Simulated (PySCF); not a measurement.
**C₄H₈FNSi₂: a tour of settings**

Which settings matter for C₄H₈FNSi₂ (`C[C@@H]1[SiH2][C@@H](F)[Si@H]1C#N`), and how do bad ones show?

The runs use PySCF 2.14.0, with density-fitted response routines of our own; the level of theory stands in each step. All values are computed, except where a source is named. Atoms are numbered from 0 throughout.

## Step 1: The molecule as given

16 atoms, charge 0, multiplicity 1; geometry from: GFN2-xTB.

Bonds of the start (Å): C0–C1 1.53, C1–Si2 1.94, Si2–C3 1.94, C3–F4 1.39, C3–Si5 1.94, Si5–C6 1.86, C6–N7 1.15, Si5–C1 1.93, C0–H8 1.09, C0–H9 1.09, C0–H10 1.09, C1–H11 1.09, Si2–H12 1.46, Si2–H13 1.46, C3–H14 1.09, Si5–H15 1.46.

## Step 2: Ultraviolet spectrum: PBE0/6-31G*

What the job is given:

```
{"job": {"kind": "uv", "xc": "PBE0", "basis": "6-31G*", "nstates": 3, "ntriplets": 5, "tda": false}, "charge": 0, "multiplicity": 1}
C     -2.067206     0.133386     0.439880
C     -0.716633     0.542193    -0.143890
Si    -0.029042    -0.612296    -1.537506
C      1.328197    -1.149985    -0.253621
F      2.641106    -1.095586    -0.708671
Si     0.795381     0.220768     1.008246
C      1.971924     1.666133     0.987479
N      2.680893     2.565331     0.971166
H     -2.857018     0.244661    -0.301282
H     -2.055288    -0.905286     0.764569
H     -2.322391     0.751955     1.299128
H     -0.794209     1.585264    -0.457802
H      0.544634     0.089377    -2.679177
H     -0.923562    -1.697715    -1.938328
H      1.205403    -2.165991     0.134232
H      0.590210    -0.163264     2.404167
```

With the program's defaults for keys left out, this is: TDDFT PBE0/6-31G*, vertical, gas phase, core orbitals frozen in the response.

Started as:

```sh
$ OMP_NUM_THREADS=1 python probes_run.py task.json out
```

One launch serves the whole session: the jobs run in the order shown.

Output:

```text
coarse grid: 14704 points
cycle   1  E = -890.1196063405  dE =  7.539e-01  |g| = 6.369e-01  |ddm| = 3.782e+00
cycle   2  E = -889.9728420169  dE =  1.468e-01  |g| = 1.054e+00  |ddm| = 1.367e+00
cycle   3  E = -890.2005462296  dE = -2.277e-01  |g| = 2.270e-01  |ddm| = 8.544e-01
cycle   4  E = -890.2115084533  dE = -1.096e-02  |g| = 6.145e-02  |ddm| = 1.889e-01
cycle   5  E = -890.2122624432  dE = -7.540e-04  |g| = 1.671e-02  |ddm| = 4.966e-02
cycle   6  E = -890.2123250398  dE = -6.260e-05  |g| = 3.963e-03  |ddm| = 1.623e-02
cycle   7  E = -890.2123286449  dE = -3.605e-06  |g| = 1.085e-03  |ddm| = 4.751e-03
final grid: 134256 points
cycle   8  E = -890.1450856971  dE = -2.206e-05  |g| = 9.438e-03  |ddm| = 2.029e-02
cycle   9  E = -890.1450655382  dE =  2.016e-05  |g| = 1.349e-02  |ddm| = 2.011e-02
cycle  10  E = -890.1451075078  dE = -4.197e-05  |g| = 1.097e-03  |ddm| = 1.178e-02
cycle  11  E = -890.1451077679  dE = -2.601e-07  |g| = 3.213e-04  |ddm| = 1.067e-03
cycle  12  E = -890.1451077794  dE = -1.147e-08  |g| = 2.248e-04  |ddm| = 3.446e-04
cycle  13  E = -890.1451077904  dE = -1.103e-08  |g| = 4.027e-05  |ddm| = 1.636e-04
cycle  14  E = -890.1451077908  dE = -3.952e-10  |g| = 1.105e-05  |ddm| = 4.687e-05
converged SCF energy = -890.1451077908

Static polarisability (au): isotropic 86.277, principal 72.809 81.655 104.368

Singlet excitations
state   eV       nm        f      main configurations
  1   5.5419    223.7   0.03390   H->L 0.85, H-1->L 0.10
  2   5.9834    207.2   0.03685   H-1->L 0.61, H->L+1 0.19, H-2->L 0.10
  3   6.1104    202.9   0.00523   H-2->L 0.85

Triplet excitations (Tamm-Dancoff, eV): 5.0444 5.4985 5.6344 5.7591 5.9224
```

Wall time 76 s (1 thread, shared host).

Frontier orbitals and where they lie:

```tsv
orbital	eV	atoms
HOMO−3	-9.79	N7 50 %, C6 40 %
HOMO−2	-8.27	C1 21 %, C3 20 %, F4 19 %
HOMO−1	-8.23	C1 37 %, Si5 16 %, Si2 12 %
HOMO	-7.78	C3 34 %, F4 25 %, Si2 16 %
LUMO	-0.98	Si5 34 %, Si2 21 %, N7 14 %
LUMO+1	-0.20	Si5 20 %, N7 18 %, C6 17 %
LUMO+2	0.20	Si5 37 %, C6 19 %, N7 15 %
```

With each of the 3 states as a Gaussian band of 0.4 eV half-width at 1/e, the curve within the window shown has maxima at 212 nm (ε 2,200) L/(mol cm). Beyond the last state computed it falls off for lack of states. The curve at chosen wavelengths:

nm, ε (L/mol/cm) and a bar:
```
      193        610 #######
      195        834 ##########
      198       1209 ###############
      200       1459 ###################
      202       1690 ######################
      204       1887 #########################
      207       2100 ############################
      209       2185 #############################
      211       2227 ##############################
      214       2223 ##############################
      216       2184 #############################
      218       2119 ############################
      220       2032 ###########################
      223       1862 #########################
      225       1726 #######################
      227       1574 #####################
      229       1413 ##################
      232       1162 ###############
      234        997 ############
      236        841 ##########
      239        629 #######
      241        507 #####
      243        402 ####
      245        313 ##
      248        209 #
      250        157
```

Leading natural transition orbitals of singlet state 2: the hole lies on C1 36 %; Si2 13 %; Si5 9 %; the particle on Si5 17 %; C6 11 %; N7 11 %.

Leading natural transition orbitals of singlet state 1: the hole lies on C3 32 %; F4 23 %; Si2, Si5 about 11 % each; the particle on Si5 17 %; C3, C6 about 10 % each; N7 11 %.

Further results of this job:

```tsv
property	computed
dipole moment (D)	4.95
polarisability (Å³)	12.79
HOMO–LUMO gap (eV)	6.80
−ε(HOMO) (eV)	7.78
```

The fields below are evaluated on a grid from the run's orbitals.

Frontier orbitals at PBE0/6-31G*, with the share of their density that lies nearest to each atom:

```tsv
orbital	energy (eV)	lies on
HOMO	-7.78	C3 32 %; F4 24 %; Si2, Si5 about 11 % each
LUMO	-0.98	Si5 17 %; N7 14 %; C6 13 %
```

ELF in a plane through or near 4 of the atoms.

Values, 10 rows by 14 columns:
```
0.00 0.00 0.00 0.00 0.00 0.00 0.00 0.00 0.00 0.00 0.00 0.00 0.00 0.00
0.00 0.00 0.00 0.00 0.00 0.00 0.00 0.00 0.00 0.00 0.00 0.00 0.00 0.00
0.00 0.00 0.11 0.25 0.33 0.08 0.01 0.00 0.02 0.82 0.50 0.00 0.00 0.00
0.00 0.01 0.28 0.57 0.69 0.72 0.21 0.22 0.13 1.00 0.91 0.03 0.00 0.00
0.00 0.00 0.11 0.45 0.76 0.14 0.25 0.94 0.78 0.67 0.77 0.44 0.02 0.00
0.00 0.00 0.00 0.01 0.02 0.72 0.36 0.44 0.48 0.30 0.49 0.31 0.00 0.00
0.00 0.00 0.03 0.64 0.83 0.47 0.95 0.17 0.44 0.16 0.00 0.00 0.00 0.00
0.00 0.00 0.01 0.34 0.82 0.10 0.61 0.46 1.00 1.00 0.55 0.00 0.00 0.00
0.00 0.00 0.00 0.00 0.01 0.00 0.01 0.15 0.97 0.97 0.06 0.00 0.00 0.00
0.00 0.00 0.00 0.00 0.00 0.00 0.00 0.00 0.00 0.00 0.00 0.00 0.00 0.00
```
The map spans 11.4 Å across and 10.0 Å up, centred on the molecule. Atoms in the plane (x, y in Å): C0 (2.0, 0.7), F4 (-2.4, -1.7), H10 (2.1, 1.8), H13 (1.3, -2.4).

log10 of the density (e/Å³) in the same plane.

Ten even steps from '0' (-4.0) to '9' (1.4):
```
0000000000000000000000000000
0000000000000000000000000000
0000001111000000000000000000
0001223333221111122221000000
0012344444333222234432100000
0013445565544433456653210000
0023456666655554567754321000
0013445677766666677765431000
0002345566787777779876432000
0001234456676777777776432000
0000123455666666666655431000
0000235566676666655443321000
0000346787777666654432100000
0000346887666666665431000000
0000235676555566776432000000
0000023444344455665431000000
0000001222223344444321000000
0000000000011222332210000000
0000000000000011111000000000
0000000000000000000000000000
```
The map spans 11.4 Å across and 10.0 Å up, centred on the molecule. Atoms in the plane (x, y in Å): C0 (2.0, 0.7), F4 (-2.4, -1.7), H10 (2.1, 1.8), H13 (1.3, -2.4).

On the surface of density 0.002 e/bohr³ the electrostatic potential runs from -1.70 V near N7 to 1.61 V near H9.

## Step 3: NMR shieldings: PW91/pcSseg-0

Same as in step 2 but for these lines:

```diff
@@ -1,2 +1,2 @@
-{"job": {"kind": "uv", "xc": "PBE0", "basis": "6-31G*", "nstates": 3, "ntriplets": 5, "tda": false}, "charge": 0, "multiplicity": 1}
+{"job": {"kind": "nmr", "xc": "PW91", "basis": "pcSseg-0", "pop": true, "scf": {"damp": 0.1}}, "charge": 0, "multiplicity": 1}
 C     -2.067206     0.133386     0.439880
```

Level: GIAO PW91/pcSseg-0 NMR shielding, non-relativistic, gas phase.

Output:

```text
damping 0.10 in the first 6 cycles
final grid: 134256 points
cycle   1  E = -889.1789250853  dE =  5.850e-01  |g| = 6.668e-01  |ddm| = 4.585e+00
cycle   2  E = -888.9714413250  dE =  2.075e-01  |g| = 1.182e+00  |ddm| = 2.266e+00
cycle   3  E = -888.1043412395  dE =  8.671e-01  |g| = 2.305e+00  |ddm| = 3.328e+00
cycle   4  E = -881.4425287430  dE =  6.662e+00  |g| = 4.659e+00  |ddm| = 1.156e+01
cycle   5  E = -870.7406919350  dE =  1.070e+01  |g| = 6.771e+00  |ddm| = 1.747e+01
cycle   6  E = -843.2985861742  dE =  2.744e+01  |g| = 7.571e+00  |ddm| = 4.672e+01
cycle   7  E = -762.1535206485  dE =  8.115e+01  |g| = 9.534e+00  |ddm| = 5.343e+01
cycle   8  E = -876.7743396149  dE = -1.146e+02  |g| = 6.225e+00  |ddm| = 3.183e+01
cycle   9  E = -874.4504519401  dE =  2.324e+00  |g| = 5.650e+00  |ddm| = 2.229e+01
cycle  10  E = -882.3368843460  dE = -7.886e+00  |g| = 3.124e+00  |ddm| = 2.362e+01
cycle  11  E = -880.3425891993  dE =  1.994e+00  |g| = 4.162e+00  |ddm| = 1.659e+01
cycle  12  E = -884.6896683212  dE = -4.347e+00  |g| = 3.262e+00  |ddm| = 5.633e+00
cycle  13  E = -889.1577424301  dE = -4.468e+00  |g| = 5.994e-01  |ddm| = 3.784e+00
cycle  14  E = -889.2494443708  dE = -9.170e-02  |g| = 3.102e-01  |ddm| = 7.581e-01
cycle  15  E = -889.2640992284  dE = -1.465e-02  |g| = 2.636e-01  |ddm| = 6.001e-01
cycle  16  E = -889.2761140739  dE = -1.201e-02  |g| = 2.043e-01  |ddm| = 5.480e-01
cycle  17  E = -889.2830945258  dE = -6.980e-03  |g| = 9.397e-02  |ddm| = 2.547e-01
cycle  18  E = -889.2845090755  dE = -1.415e-03  |g| = 5.025e-02  |ddm| = 1.114e-01
cycle  19  E = -889.2851028855  dE = -5.938e-04  |g| = 5.727e-03  |ddm| = 5.973e-02
cycle  20  E = -889.2851123938  dE = -9.508e-06  |g| = 2.051e-03  |ddm| = 1.212e-02
cycle  21  E = -889.2851134369  dE = -1.043e-06  |g| = 6.541e-04  |ddm| = 2.939e-03
cycle  22  E = -889.2851135524  dE = -1.155e-07  |g| = 1.552e-04  |ddm| = 1.072e-03
cycle  23  E = -889.2851135582  dE = -5.825e-09  |g| = 6.150e-05  |ddm| = 3.004e-04
cycle  24  E = -889.2851135594  dE = -1.151e-09  |g| = 1.488e-05  |ddm| = 1.204e-04
cycle  25  E = -889.2851135594  dE = -1.364e-11  |g| = 1.463e-05  |ddm| = 4.127e-05
converged SCF energy = -889.2851135594

GIAO shielding tensors (ppm)
atom      isotropic    diamagn.    paramagn.     s11        s22        s33       span
  0 C      170.431     243.021     -72.590    155.150    168.505    187.637     32.487
  1 C      182.231     253.510     -71.279    165.635    184.016    197.042     31.407
  2 Si     366.104     879.115    -513.011    314.008    340.228    444.077    130.069
  3 C      100.175     260.058    -159.883     42.616     87.009    170.899    128.283
  4 F      447.840     467.072     -19.232    326.161    494.278    523.082    196.921
  5 Si     377.455     876.476    -499.021    326.613    369.088    436.664    110.051
  6 C       63.379     281.504    -218.125    -50.411    -45.728    286.277    336.688
  7 N     -107.102     323.480    -430.582   -308.628   -293.820    281.143    589.772
  8 H       31.561      28.877       2.684     26.549     28.923     39.210     12.661
  9 H       31.861      28.436       3.426     27.390     30.704     37.491     10.101
 10 H       31.484      28.522       2.962     26.070     29.384     38.998     12.928
 11 H       31.355      32.445      -1.089     26.636     30.537     36.893     10.257
 12 H       27.825      29.598      -1.773     24.935     25.822     32.717      7.781
 13 H       28.235      29.322      -1.087     24.628     26.495     33.583      8.956
 14 H       27.154      31.099      -3.945     24.491     26.975     29.996      5.505
 15 H       27.840      27.502       0.338     24.536     25.564     33.421      8.885
```

Run time: 99 s. Hardware: 1 thread, shared host.

The references, computed at this level on geometries of the same kind, shield at (ppm): 1H TMS 33.12, 13C TMS 190.2, 29Si TMS 321.9, 19F CFCl3 133.1, 15N NH3 266.0. Their shielding less the atom's gives the shift. The references are single molecules in the gas phase, so shifts against H2O, NH3, PH3, H3PO4 or CFCl3 are not on the usual liquid scales and can be off by tens of ppm. Atoms listed in one row are averaged.

```tsv
atoms	environment	σ (ppm)	δ (ppm)
C6	nitrile carbon	63.4	126.8
C3	sp3 CH bonded to F and 2 Si	100.2	90.0
C0	methyl carbon	170.4	19.8
C1	sp3 CH bonded to 2 Si	182.2	8.0
H14	hydrogen on an sp3 CH bonded to F and 2 Si	27.15	5.97
H12	hydrogen on a silicon bonded to 2 C, in a 4-membered ring	27.82	5.30
H15	hydrogen on a silicon bonded to 3 C, in a 4-membered ring	27.84	5.28
H13	hydrogen on a silicon bonded to 2 C, in a 4-membered ring	28.24	4.89
H11	hydrogen on an sp3 CH bonded to 2 Si	31.36	1.77
H8, H9, H10	hydrogen on a methyl carbon	31.64	1.49
Si2	silicon bonded to 2 C, 2 H, in a 4-membered ring	366.1	-44.2
Si5	silicon bonded to 3 C, H, in a 4-membered ring	377.5	-55.6
F4	fluorine on an sp3 carbon	447.8	-314.7
N7	nitrile nitrogen	-107.1	373.1
```

Charges from the same density, by scheme (e):

```tsv
atoms	Mulliken	IAO	Hirshfeld	ESP fit
C0	-0.51	-0.41	-0.10	-0.41
C1	-1.20	-0.60	-0.16	-0.09
Si2	0.85	0.58	0.32	0.34
C3	-0.70	-0.35	-0.09	-0.01
F4	-0.33	-0.25	-0.12	-0.25
Si5	1.31	0.74	0.38	0.24
C6	-0.22	-0.13	-0.04	0.27
N7	-0.36	-0.17	-0.17	-0.42
```

Mayer bond orders: C0–C1 0.93, C1–Si2 0.75, Si2–C3 0.71, C3–F4 0.77, C3–Si5 0.73, Si5–C6 0.60, C6–N7 2.80, Si5–C1 0.78.

Ring of atoms C1, Si2, C3, Si5: NICS(0) -3.1, NICS(1) -2.0, NICS(1)zz 3.8 ppm (means of both faces; NICS(1) differs between them: -3.6 and -0.4).

The two faces differ (NICS(1)zz 1.2 and 6.3 ppm).

## Step 4: NMR shieldings: revPBE/6-31G-J

Same as in step 3 but for these lines:

```diff
@@ -1,2 +1,2 @@
-{"job": {"kind": "nmr", "xc": "PW91", "basis": "pcSseg-0", "pop": true, "scf": {"damp": 0.1}}, "charge": 0, "multiplicity": 1}
+{"job": {"kind": "nmr", "xc": "revPBE", "basis": "6-31G-J", "pop": false, "gauge": [0, 0, 50], "scf": {"max_cycle": 8}}, "charge": 0, "multiplicity": 1}
 C     -2.067206     0.133386     0.439880
```

With the program's defaults for keys left out, this is: revPBE/6-31G-J.

Output:

```text
KeyError: 'Element si (Z=14) not found in basis 6-31G-J version 0'
```

Diagnosis: The basis 6-31G-J has no functions for an element of the molecule, so the input was refused before any integral. Cure: choose a basis that covers all elements.

(Part 1 of 2 ends here.)
